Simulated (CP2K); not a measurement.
**B3LYP/6-31G(d) (spherical functions) run of AlF3 (SMILES F[Al](F)F)**

What is the energy change on altering one bond length of AlF3 at B3LYP/6-31G* (spherical functions)? 

The calculation is run with CP2K 2026.2.

7 further runs of the same task are left out: 2 that didn't finish, 5 set aside as unsound or not needed.

## (1) The structure to begin with

AlF3: 4 atoms, total charge 0, spin state singlet. SMILES: `F[Al](F)F`. Geometry: relaxed at PBE0-D4/def2-TZVP.

Bond lengths: F1–Al2 1.629 Å, Al2–F3 1.629 Å, Al2–F4 1.629 Å. Angles: F1–Al2–F3 120.0°, F1–Al2–F4 120.0°, F3–Al2–F4 120.0°.

## (2) The energy at B3LYP/6-31G(d) (spherical functions)

molecule.inp

```
&GLOBAL
 PROJECT molecule
 RUN_TYPE ENERGY
 PRINT_LEVEL MEDIUM
&END GLOBAL

&FORCE_EVAL
 METHOD QS
 &DFT
  BASIS_SET_FILE_NAME ./6_31gs.basis
  POTENTIAL_FILE_NAME POTENTIAL
  &QS
   METHOD GAPW
   EPS_DEFAULT 1.0E-10
  &END QS
  &MGRID
   CUTOFF 280
   REL_CUTOFF 50
   NGRIDS 4
  &END MGRID
  &POISSON
   PERIODIC NONE
   POISSON_SOLVER MULTIPOLE
  &END POISSON
  ! SCF settings
  &SCF
   SCF_GUESS ATOMIC
   EPS_SCF 1.0E-07
   MAX_SCF 100
   ADDED_MOS 3
   &DIAGONALIZATION
    ALGORITHM STANDARD
   &END DIAGONALIZATION
   &MIXING
    METHOD DIRECT_P_MIXING
    ALPHA 0.4
   &END MIXING
  &END SCF
  &XC
   &XC_FUNCTIONAL
    &HYB_GGA_XC_B3LYP
    &END HYB_GGA_XC_B3LYP
   &END XC_FUNCTIONAL
   ! exact exchange
   &HF
    FRACTION 0.2
    &SCREENING
     EPS_SCHWARZ 1.0E-10
    &END SCREENING
    &MEMORY
     MAX_MEMORY 1050
    &END MEMORY
   &END HF
  &END XC
  ! extra output
  &PRINT
   &MOMENTS
    PERIODIC F
    REFERENCE COM
    MAX_MOMENT 1
   &END MOMENTS
   &MO ON
    ENERGIES T
    OCCUPATION_NUMBERS T
    NDIGITS 6
    &EACH
     QS_SCF 0
    &END EACH
    ADD_LAST NUMERIC
   &END MO
   &LOWDIN ON
   &END LOWDIN
   &HIRSHFELD OFF
   &END HIRSHFELD
  &END PRINT
 &END DFT
 &SUBSYS
  &CELL
   ABC 9.3 9.1 8.9
   PERIODIC NONE
  &END CELL
  &COORD
   F      0.859410    -0.722590     1.180170
   Al     0.000000    -0.000010     0.000000
   F     -1.440740    -0.612530    -0.450110
   F      0.581330     1.335130    -0.730040
  &END COORD
  &TOPOLOGY
   &CENTER_COORDINATES
   &END CENTER_COORDINATES
  &END TOPOLOGY
  &KIND F
   BASIS_SET 6-31Gs
   POTENTIAL ALL
   LEBEDEV_GRID 194
   RADIAL_GRID 100
  &END KIND
  &KIND Al
   BASIS_SET 6-31Gs
   POTENTIAL ALL
   LEBEDEV_GRID 194
   RADIAL_GRID 100
  &END KIND
 &END SUBSYS
&END FORCE_EVAL
```

On the command line:

```
OMP_NUM_THREADS=1 cp2k.psmp -i molecule.inp -o molecule.out
```

What it wrote:

```text
CP2K| version string:                                       CP2K version 2026.2
[...]
 GLOBAL| Method name                                                        CP2K
[...]
 GLOBAL| Run type                                                         ENERGY
[...]
 DFT| Spin restricted Kohn-Sham (RKS) calculation                            RKS
 DFT| Multiplicity                                                             1
[...]
 DFT| Charge                                                                   0
[...]
 FUNCTIONAL| HYB_GGA_XC_B3LYP:
[...]
 QS| Method:                                                                GAPW
[...]
 QS| Density cutoff [a.u.]:                                                140.0
[...]
 QS| Relative density cutoff [a.u.]:                                        25.0
[...]
                             - Atoms:                                          4
[...]
                             - Spherical basis functions:                     60
[...]
 Number of electrons:                                                         40
[...]
     1 P_Mix/Diag. 0.40E+00    3.6     0.79702764      -542.1637586129 -5.42E+02
[...]
    12 DIIS/Diag.  0.72E-07    2.0     0.00000009      -542.1642286083 -1.36E-11
  *** SCF run converged in    12 steps ***
[...]
  Overlap energy of the core charge distribution:               0.00000008644280
  Self energy of the core charge distribution:               -419.63243529836217
  Core Hamiltonian energy:                                   -146.66466083568872
  Hartree energy:                                              53.13943767485602
  Exchange-correlation energy:                                -12.61215758099441
  Hartree-Fock Exchange energy:                                -9.71911397505893
[...]
                     Mulliken Population Analysis
 #  Atom  Element  Kind  Atomic population                           Net charge
       1     F        1          9.450776                             -0.450776
       2     Al       2         11.647964                              1.352036
       3     F        1          9.450567                             -0.450567
       4     F        1          9.450693                             -0.450693
 # Total charge                             40.000000                  0.000000
[...]
  Dipole moment [Debye]
    X=  0.2628288E-02 Y= -0.2464142E-02 Z= -0.3148849E-02  Total=      0.0047849
 ENERGY| Total FORCE_EVAL ( QS ) energy [hartree]           -542.164228608332678
[...]
```

Wall time 27 s (1 thread of Intel Xeon at 2.70GHz, shared host); peak memory 0.52 GiB.

## (3) The distorted shape

gas.inp

```
&GLOBAL
  PROJECT_NAME gas
  RUN_TYPE ENERGY
  PRINT_LEVEL MEDIUM
&END
&FORCE_EVAL
  METHOD Quickstep
  &DFT
    BASIS_SET_FILE_NAME ./6_31gs.basis
    POTENTIAL_FILE_NAME POTENTIAL
    # Quickstep
    &QS
      METHOD GAPW
      EPS_DEFAULT 1.0E-10
    &END
    # plane-wave cutoff in Ry
    &MGRID
      CUTOFF 280
      REL_CUTOFF 50
      NGRIDS 4
    &END
    &POISSON
      PERIODIC NONE
      POISSON_SOLVER MULTIPOLE
    &END
    # self-consistent field
    &SCF
      SCF_GUESS ATOMIC
      EPS_SCF 1.0E-07
      MAX_SCF 100
      ADDED_MOS 5
      &DIAGONALIZATION
        ALGORITHM STANDARD
      &END
      &MIXING
        METHOD DIRECT_P_MIXING
        ALPHA 0.4
      &END
    &END
    # functional
    &XC
      &XC_FUNCTIONAL
        &HYB_GGA_XC_B3LYP
        &END
      &END
      &HF
        FRACTION 0.2
        &SCREENING
          EPS_SCHWARZ 1.0E-10
        &END
        &MEMORY
          MAX_MEMORY 1050
        &END
      &END
    &END
    # extra output
    &PRINT
      &MOMENTS
        PERIODIC F
        REFERENCE COM
        MAX_MOMENT 1
      &END
      &MO ON
        ENERGIES T
        OCCUPATION_NUMBERS T
        NDIGITS 6
        &EACH
          QS_SCF 0
        &END
        ADD_LAST NUMERIC
      &END
      &LOWDIN ON
      &END
      &HIRSHFELD OFF
      &END
      &MO_MOLDEN ON
        NDIGITS 8
      &END
    &END
  &END
  # atoms, cell and kinds
  &SUBSYS
    # box in angstrom
    &CELL
      ABC 10 9.3 8.9
      PERIODIC NONE
    &END
    &COORD
      F      1.579744    -0.416345     1.405214
      Al     0.720334     0.306235     0.225044
      F     -1.440740    -0.612530    -0.450110
      F      1.301664     1.641375    -0.504996
    &END
    &TOPOLOGY
      &CENTER_COORDINATES
      &END
    &END
    &KIND F
      BASIS_SET 6-31Gs
      POTENTIAL ALL
      LEBEDEV_GRID 194
      RADIAL_GRID 100
    &END
    &KIND Al
      BASIS_SET 6-31Gs
      POTENTIAL ALL
      LEBEDEV_GRID 194
      RADIAL_GRID 100
    &END
  &END
&END
```

On the command line:

```
OMP_NUM_THREADS=1 cp2k.psmp -i gas.inp > gas.out 2>&1
```

What it wrote:

```text
CP2K| version string:                                       CP2K version 2026.2
[...]
 GLOBAL| Method name                                                        CP2K
[...]
 GLOBAL| Run type                                                         ENERGY
[...]
 DFT| Spin restricted Kohn-Sham (RKS) calculation                            RKS
 DFT| Multiplicity                                                             1
[...]
 DFT| Charge                                                                   0
[...]
 FUNCTIONAL| HYB_GGA_XC_B3LYP:
[...]
 QS| Method:                                                                GAPW
[...]
 QS| Density cutoff [a.u.]:                                                140.0
[...]
 QS| Relative density cutoff [a.u.]:                                        25.0
[...]
                             - Atoms:                                          4
[...]
                             - Spherical basis functions:                     60
[...]
 Number of electrons:                                                         40
[...]
     1 P_Mix/Diag. 0.40E+00    4.1     0.80621806      -541.9028978358 -5.42E+02
[...]
    14 DIIS/Diag.  0.11E-06    3.5     0.00000004      -542.0380449904 -5.68E-13
  *** SCF run converged in    14 steps ***
[...]
  Overlap energy of the core charge distribution:               0.00000005762944
  Self energy of the core charge distribution:               -419.63243529836217
  Core Hamiltonian energy:                                   -147.04768939828810
  Hartree energy:                                              53.59539301838584
  Exchange-correlation energy:                                -12.55261103400803
  Hartree-Fock Exchange energy:                                -9.68237588313654
[...]
                     Mulliken Population Analysis
 #  Atom  Element  Kind  Atomic population                           Net charge
       1     F        1          9.424701                             -0.424701
       2     Al       2         11.698076                              1.301924
       3     F        1          9.452610                             -0.452610
       4     F        1          9.424612                             -0.424612
 # Total charge                             40.000000                  0.000000
[...]
  Dipole moment [Debye]
    X=  0.2176958E+01 Y=  0.9226875E+00 Z=  0.6763461E+00  Total=      2.4592562
 ENERGY| Total FORCE_EVAL ( QS ) energy [hartree]           -542.038044990435196
[...]
```

Run time: 47 s. Hardware: 1 thread of Intel Xeon at 2.70GHz, shared host; peak memory 0.55 GiB.

## (4) Results

Level: B3LYP/6-31G* (spherical functions).

```
                                                          quantity          value
                                         first shape: total energy  -542.16423 Eh
                                        first shape: dipole moment         0.00 D
                                          first shape: HOMO energy      -10.79 eV
                                          first shape: LUMO energy       -1.54 eV
                                        first shape: HOMO–LUMO gap        9.25 eV
                                     distorted shape: total energy  -542.03804 Eh
                                    distorted shape: dipole moment         2.46 D
                                      distorted shape: HOMO energy       -8.25 eV
                                      distorted shape: LUMO energy       -3.61 eV
                                    distorted shape: HOMO–LUMO gap        4.64 eV
energy change with the Al2–F3 bond stretched from 1.629 to 2.443 Å       3.434 eV
```

**Reading.** With the Al2–F3 bond stretched from 1.629 to 2.443 Å the energy rises by 3.43 eV (331 kJ/mol). The first shape isn't relaxed at this level, so the change isn't measured from a minimum.
